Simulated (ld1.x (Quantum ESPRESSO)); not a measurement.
# A PAW potential for Ge, from input to tests, part 2 of 2

Aim: build the potential from the settings below, then test how well it stands in for the atom: other configurations, scattering, ghost states and the plane-wave cutoff that it needs.

ld1.x (Quantum ESPRESSO) 7.5; LDA (PW92), scalar-relativistic. Step numbers count through all parts.

## Step 3: Testing the new file in other configurations

Ge.test.in

```
 &input
   title='Ge', zed=32., rel=1, dft='PW', iswitch=2,
   config='[Ar] 3d10 4s1 4p3'
 /
 &test
   file_pseudo='Ge.UPF', nconf=10,
   configts(1)='3s2 3p6 3d10 4s1 4p3',
   configts(2)='3s2 3p6 3d10 4s2 4p2',
   configts(3)='3s2 3p6 3d10 4s2 4p1',
   configts(4)='3s2 3p6 3d10 4s2 4p0',
   configts(5)='3s2 3p6 3d10 4s2 4p2.3',
   configts(6)='3s2 3p6 3d10 4s2 4p1.5',
   configts(7)='3s1 3p6 3d10 4s2 4p2',
   configts(8)='3s2 3p6 3d10 4s0 4p0',
   configts(9)='3s2 3p6 3d10 4s1 4p3', lsdts(9)=1,
   configts(10)='3s2 3p6 3d10 4s2 4p2', lsdts(10)=1
 /
```

Command:

```sh
$ ld1.x < Ge.test.in > Ge.test.out
```

Ge.test.out, the pseudopotential blocks, each with the warnings that came before it:

```text
     ---------------------- Testing the pseudopotential ----------------------

     Ge
     scalar relativistic calculation

     atomic number is 32.00   valence charge is 22.00
     dft =SLA  PW   NOGX NOGC   lsd =0 sic =0 latt =0  beta=0.20 tr2=1.0E-14
     mesh =1207 r(mesh) = 100.41023 xmin = -7.00 dx = 0.01250

     n l     nl             e AE (Ry)        e PS (Ry)    De AE-PS (Ry)
     1 0     3S   1( 2.00)      -12.45879      -12.45862       -0.00017
     2 1     3P   1( 6.00)       -8.61044       -8.61030       -0.00014
     3 2     3D   1(10.00)       -2.29897       -2.29885       -0.00012
     2 0     4S   1( 1.00)       -0.94891       -0.94890       -0.00000
     3 1     4P   1( 3.00)       -0.34711       -0.34709       -0.00003

     eps = 9.7E-15  iter = 11

     Etot =   -4191.207254 Ry,   -2095.603627 Ha,  -57024.279707 eV
     Etotps =  -685.354297 Ry,    -342.677148 Ha,   -9324.720245 eV

     Ekin =     647.780516 Ry,     323.890258 Ha,    8813.502910 eV
     Encl =   -1681.822038 Ry,    -840.911019 Ha,  -22882.354535 eV
     Ehrt =     501.597270 Ry,     250.798635 Ha,    6824.578522 eV
     Ecxc =    -152.910045 Ry,     -76.455022 Ha,   -2080.447143 eV
     (Ecc =      -5.091091 Ry,      -2.545546 Ha,     -69.267828 eV)

     ---------------------- End of pseudopotential test ----------------------

     ---------------------- Testing the pseudopotential ----------------------

     Ge
     [...]
     n l     nl             e AE (Ry)        e PS (Ry)    De AE-PS (Ry)
     1 0     3S   1( 2.00)      -12.32859      -12.32784       -0.00075
     2 1     3P   1( 6.00)       -8.48068       -8.47939       -0.00130
     3 2     3D   1(10.00)       -2.17258       -2.17176       -0.00082
     2 0     4S   1( 2.00)       -0.87799       -0.87679       -0.00120
     3 1     4P   1( 2.00)       -0.29743       -0.29816        0.00073

     eps = 5.4E-15  iter = 26

     Etot =   -4191.798606 Ry,   -2095.899303 Ha,  -57032.325467 eV
     Etotps =  -685.944861 Ry,    -342.972430 Ha,   -9332.755274 eV
     dEtot_ae =      -0.591353 Ry
     dEtot_ps =      -0.590564 Ry,   Delta E=      -0.000789 Ry

     [...]
     ---------------------- End of pseudopotential test ----------------------

     ---------------------- Testing the pseudopotential ----------------------

     Ge
     [...]
     n l     nl             e AE (Ry)        e PS (Ry)    De AE-PS (Ry)
     1 0     3S   1( 2.00)      -12.99607      -12.99855        0.00247
     2 1     3P   1( 6.00)       -9.14815       -9.14950        0.00135
     3 2     3D   1(10.00)       -2.83827       -2.84038        0.00211
     2 0     4S   1( 2.00)       -1.48042       -1.47929       -0.00113
     3 1     4P   1( 1.00)       -0.84292       -0.84691        0.00399

     eps = 7.5E-15  iter = 12

     Etot =   -4191.237781 Ry,   -2095.618890 Ha,  -57024.695050 eV
     Etotps =  -685.382015 Ry,    -342.691007 Ha,   -9325.097362 eV
     dEtot_ae =      -0.030527 Ry
     dEtot_ps =      -0.027718 Ry,   Delta E=      -0.002810 Ry

     [...]
     ---------------------- End of pseudopotential test ----------------------

     ---------------------- Testing the pseudopotential ----------------------

     Ge
     [...]
     n l     nl             e AE (Ry)        e PS (Ry)    De AE-PS (Ry)
     1 0     3S   1( 2.00)      -13.80384      -13.82477        0.02092  !
     2 1     3P   1( 6.00)       -9.95571       -9.97358        0.01787  !
     3 2     3D   1(10.00)       -3.64177       -3.66091        0.01914  !
     2 0     4S   1( 2.00)       -2.17788       -2.17868        0.00079
     3 1     4P   1( 0.00)       -1.47859       -1.49875        0.02016  !

     eps = 2.9E-15  iter = 16

     Etot =   -4190.083132 Ry,   -2095.041566 Ha,  -57008.985260 eV
     Etotps =  -684.217335 Ry,    -342.108667 Ha,   -9309.251084 eV
     dEtot_ae =       1.124121 Ry
     dEtot_ps =       1.136962 Ry,   Delta E=      -0.012841 Ry

     [...]
     ---------------------- End of pseudopotential test ----------------------

     ---------------------- Testing the pseudopotential ----------------------

     Ge
     [...]
     n l     nl             e AE (Ry)        e PS (Ry)    De AE-PS (Ry)
     1 0     3S   1( 2.00)      -12.16439      -12.16334       -0.00105
     2 1     3P   1( 6.00)       -8.31647       -8.31494       -0.00153
     3 2     3D   1(10.00)       -2.00854       -2.00745       -0.00109
     2 0     4S   1( 2.00)       -0.72429       -0.72305       -0.00124
     3 1     4P   1( 2.30)       -0.15892       -0.15931        0.00039

     eps = 4.9E-15  iter = 19

     Etot =   -4191.866688 Ry,   -2095.933344 Ha,  -57033.251769 eV
     Etotps =  -686.013113 Ry,    -343.006556 Ha,   -9333.683890 eV
     dEtot_ae =      -0.659434 Ry
     dEtot_ps =      -0.658816 Ry,   Delta E=      -0.000619 Ry

     [...]
     ---------------------- End of pseudopotential test ----------------------

     ---------------------- Testing the pseudopotential ----------------------

     Ge
     [...]
     n l     nl             e AE (Ry)        e PS (Ry)    De AE-PS (Ry)
     1 0     3S   1( 2.00)      -12.64195      -12.64214        0.00019
     2 1     3P   1( 6.00)       -8.79405       -8.79349       -0.00056
     3 2     3D   1(10.00)       -2.48531       -2.48534        0.00003
     2 0     4S   1( 2.00)       -1.16450       -1.16330       -0.00120
     3 1     4P   1( 1.50)       -0.55629       -0.55806        0.00177

     eps = 4.1E-15  iter = 13

     Etot =   -4191.586507 Ry,   -2095.793253 Ha,  -57029.439709 eV
     Etotps =  -685.732149 Ry,    -342.866074 Ha,   -9329.861179 eV
     dEtot_ae =      -0.379253 Ry
     dEtot_ps =      -0.377852 Ry,   Delta E=      -0.001402 Ry

     [...]
     ---------------------- End of pseudopotential test ----------------------

     Warning: n=2, l=0 expected 1 nodes, found 2
     Warning: n=2, l=1 expected 0 nodes, found 1
     Warning: n=3, l=2 expected 0 nodes, found 1
     ---------------------- Testing the pseudopotential ----------------------

     Ge
     [...]
     n l     nl             e AE (Ry)        e PS (Ry)    De AE-PS (Ry)
     1 0     3S   1( 1.00)      -13.89307      -13.89655        0.00348
     2 1     3P   1( 6.00)      -10.02749      -10.03046        0.00297
     3 2     3D   1(10.00)       -3.65743       -3.66039        0.00296
     2 0     4S   1( 2.00)       -1.69448       -1.69171       -0.00277
     3 1     4P   1( 2.00)       -0.98535       -0.98905        0.00369

     eps = 5.9E-15  iter = 26

     Etot =   -4178.711962 Ry,   -2089.355981 Ha,  -56854.272601 eV
     Etotps =  -672.852997 Ry,    -336.426499 Ha,   -9154.631400 eV
     dEtot_ae =      12.495292 Ry
     dEtot_ps =      12.501300 Ry,   Delta E=      -0.006008 Ry

     [...]
     ---------------------- End of pseudopotential test ----------------------

     ---------------------- Testing the pseudopotential ----------------------

     Ge
     [...]
     n l     nl             e AE (Ry)        e PS (Ry)    De AE-PS (Ry)
     1 0     3S   1( 2.00)      -15.95113      -15.94794       -0.00319
     2 1     3P   1( 6.00)      -12.10008      -12.09765       -0.00244
     3 2     3D   1(10.00)       -5.76150       -5.75947       -0.00202
     2 0     4S   1( 0.00)       -3.84641       -3.82798       -0.01844  !
     3 1     4P   1( 0.00)       -3.00061       -3.00769        0.00708  !

     eps = 8.3E-15  iter = 11

     Etot =   -4184.066059 Ry,   -2092.033030 Ha,  -56927.118809 eV
     Etotps =  -678.210017 Ry,    -339.105009 Ha,   -9227.517366 eV
     dEtot_ae =       7.141194 Ry
     dEtot_ps =       7.144280 Ry,   Delta E=      -0.003086 Ry

     [...]
     ---------------------- End of pseudopotential test ----------------------

     ---------------------- Testing the pseudopotential ----------------------

     Ge
     [...]
     n l     nl             e AE (Ry)        e PS (Ry)    De AE-PS (Ry)
     1 0     3S   1( 1.00)      -12.41810      -12.41802       -0.00008
     2 1     3P   1( 3.00)       -8.57152       -8.57147       -0.00005
     3 2     3D   1( 5.00)       -2.26823       -2.26823       -0.00000
     2 0     4S   1( 1.00)       -1.00414       -1.00416        0.00002
     3 1     4P   1( 3.00)       -0.39796       -0.39794       -0.00002
     1 0     3S   2( 1.00)      -12.40280      -12.40275       -0.00005
     2 1     3P   2( 3.00)       -8.55276       -8.55276       -0.00000
     3 2     3D   2( 5.00)       -2.23219       -2.23215       -0.00004
     2 0     4S   2( 0.00)       -0.77198       -0.77201        0.00002
     3 1     4P   2( 0.00)       -0.18871       -0.18865       -0.00006

     eps = 6.4E-15  iter = 12

     Etot =   -4191.405330 Ry,   -2095.702665 Ha,  -57026.974672 eV
     Etotps =  -685.552445 Ry,    -342.776222 Ha,   -9327.416183 eV
     dEtot_ae =      -0.198076 Ry
     dEtot_ps =      -0.198148 Ry,   Delta E=       0.000071 Ry

     [...]
     ---------------------- End of pseudopotential test ----------------------

     ---------------------- Testing the pseudopotential ----------------------

     Ge
     [...]
     n l     nl             e AE (Ry)        e PS (Ry)    De AE-PS (Ry)
     1 0     3S   1( 1.00)      -12.31711      -12.31639       -0.00072
     2 1     3P   1( 3.00)       -8.46980       -8.46858       -0.00122
     3 2     3D   1( 5.00)       -2.16472       -2.16399       -0.00072
     2 0     4S   1( 1.00)       -0.90915       -0.90803       -0.00113
     3 1     4P   1( 2.00)       -0.32852       -0.32929        0.00077
     1 0     3S   2( 1.00)      -12.31187      -12.31112       -0.00075
     2 1     3P   2( 3.00)       -8.46340       -8.46208       -0.00132
     3 2     3D   2( 5.00)       -2.15228       -2.15139       -0.00089
     2 0     4S   2( 1.00)       -0.81680       -0.81559       -0.00121
     3 1     4P   2( 0.00)       -0.23882       -0.23952        0.00070

     eps = 2.6E-15  iter = 16

     Etot =   -4191.842901 Ry,   -2095.921451 Ha,  -57032.928132 eV
     Etotps =  -685.989201 Ry,    -342.994601 Ha,   -9333.358556 eV
     dEtot_ae =      -0.635648 Ry
     dEtot_ps =      -0.634904 Ry,   Delta E=      -0.000743 Ry

     [...]
     ---------------------- End of pseudopotential test ----------------------
```

The tests as a table, with energies relative to 3s2 3p6 3d10 4s1 4p3. Spin-polarised rows fill open shells by Hund's rule and count from the unpolarised reference. A star marks tests that logged a warning. The frozen-core shift comes from a second all-electron run, not shown, with the core orbitals held at their reference shape; it is that run's ΔE less the relaxed one.

```tsv
valence configuration	charge	ΔE all-electron (eV)	error AE − PS (meV)	frozen-core shift (meV)
3s2 3p6 3d10 4s2 4p2	0	-8.046	-11	-0.5
3s2 3p6 3d10 4s2 4p1	+1	-0.415	-38	+0.1
3s2 3p6 3d10 4s2 4p0	+2	15.294	-175	+1.6
3s2 3p6 3d10 4s2 4p2.3	-0.3	-8.972	-8.4	-0.6
3s2 3p6 3d10 4s2 4p1.5	+0.5	-5.160	-19	-0.2
3s1 3p6 3d10 4s2 4p2 *	+1	170.007	-82	+26
3s2 3p6 3d10 4s0 4p0	+4	97.161	-42	+7.7
3s2 3p6 3d10 4s1 4p3 (spin-polarised)	0	-2.695	+1.0	-0.1
3s2 3p6 3d10 4s2 4p2 (spin-polarised)	0	-8.648	-10	-0.5
```

## Step 4: Does it scatter like the atom?

Taken from the files of the generation run. The phase is arctan(r·u′/u) with u = r·R, unwrapped, with energies in Ry. A pole is an energy at which the radial function vanishes at the test radius. The pseudo phase is shifted by a multiple of π to meet the all-electron one at the reference energy. Levels narrower than the energy grid can be missing from the poles. Left out: s, where the overlap operator is not positive , so their phases aren't trusted. The last column is the largest difference on the grid between −1 and +1 Ry.

| channel | radius (bohr) | reference (Ry) | poles AE | poles PS | window around the reference with phases within 0.05 rad (Ry) | largest difference near zero (rad) |
| --- | --- | --- | --- | --- | --- | --- |
| p | 1.41 | -0.35 | -8.24 | -8.24 | below 2.5 | 0.003 |
| d | 1.41 | -2.30 | -1.57 | -1.57 | the whole range | 0.000 |

Phases (rad) along the scan:

```tsv
E (Ry)	p AE	p PS	d AE	d PS
-14.00	1.349	1.346	1.377	1.377
-13.04	1.334	1.331	1.370	1.370
-12.08	1.314	1.311	1.362	1.362
-11.12	1.282	1.279	1.352	1.352
-10.16	1.214	1.210	1.341	1.341
-9.20	0.804	0.795	1.327	1.327
-8.24	-1.570	-1.571	1.310	1.310
-7.28	-1.728	-1.730	1.289	1.289
-6.32	-1.784	-1.786	1.260	1.260
-5.36	-1.824	-1.826	1.216	1.216
-4.40	-1.861	-1.863	1.135	1.135
-3.44	-1.903	-1.904	0.900	0.899
-2.48	-1.953	-1.955	-0.781	-0.781
-1.52	-2.021	-2.022	-1.585	-1.585
-0.56	-2.119	-2.119	-1.743	-1.743
0.40	-2.273	-2.274	-1.832	-1.832
1.36	-2.541	-2.550	-1.912	-1.913
2.32	-3.005	-3.046	-2.008	-2.009
3.28	-3.590	-3.669	-2.145	-2.147
4.24	-4.016	-4.097	-2.375	-2.380
```

## Step 5: Plane-wave convergence, by spherical Bessel functions

This step uses the generator's waves and projectors in a separate script. Basis: spherical Bessel functions vanishing at 20 bohr, q² up to the cutoff; potential fixed at the reference.

No cutoffs are read. The overlap operator is not positive in s (lowest eigenvalue -436.578), so the test is not defined there. The ghost test is not conclusive.

## Step 6: Outcome

This closing draws on all 2 parts.

| quantity | value |
| --- | --- |
| cutoffs | not determined |
| bound ghosts | not determined |
| largest test error (AE − PS), unpolarised tests | -175 meV, for 3s2 3p6 3d10 4s2 4p0 |
| largest phase difference near zero energy, channels read | 0.003 rad |
| lowest eigenvalue of the overlap (Bessel basis) | -436.578 (s) |
| density cutoff estimated by the generator | 568 Ry |

In words: The overlap operator is not positive definite in s, so a plane-wave run would break down once the basis is large enough. By total energies transferability is poor: the largest error is 175 meV on 15.3 eV, for 3s2 3p6 3d10 4s2 4p0. Freezing the core alone would shift it much less, so the error comes from the pseudisation. No cutoffs are read. Ghosts could not be judged. Near zero energy the phases of the channels with partial waves that could be evaluated agree within 0.003 rad. All of this concerns the isolated atom, not yet a solid.

The run behind this took 3.2 s of wall time on one thread (processor not recorded).
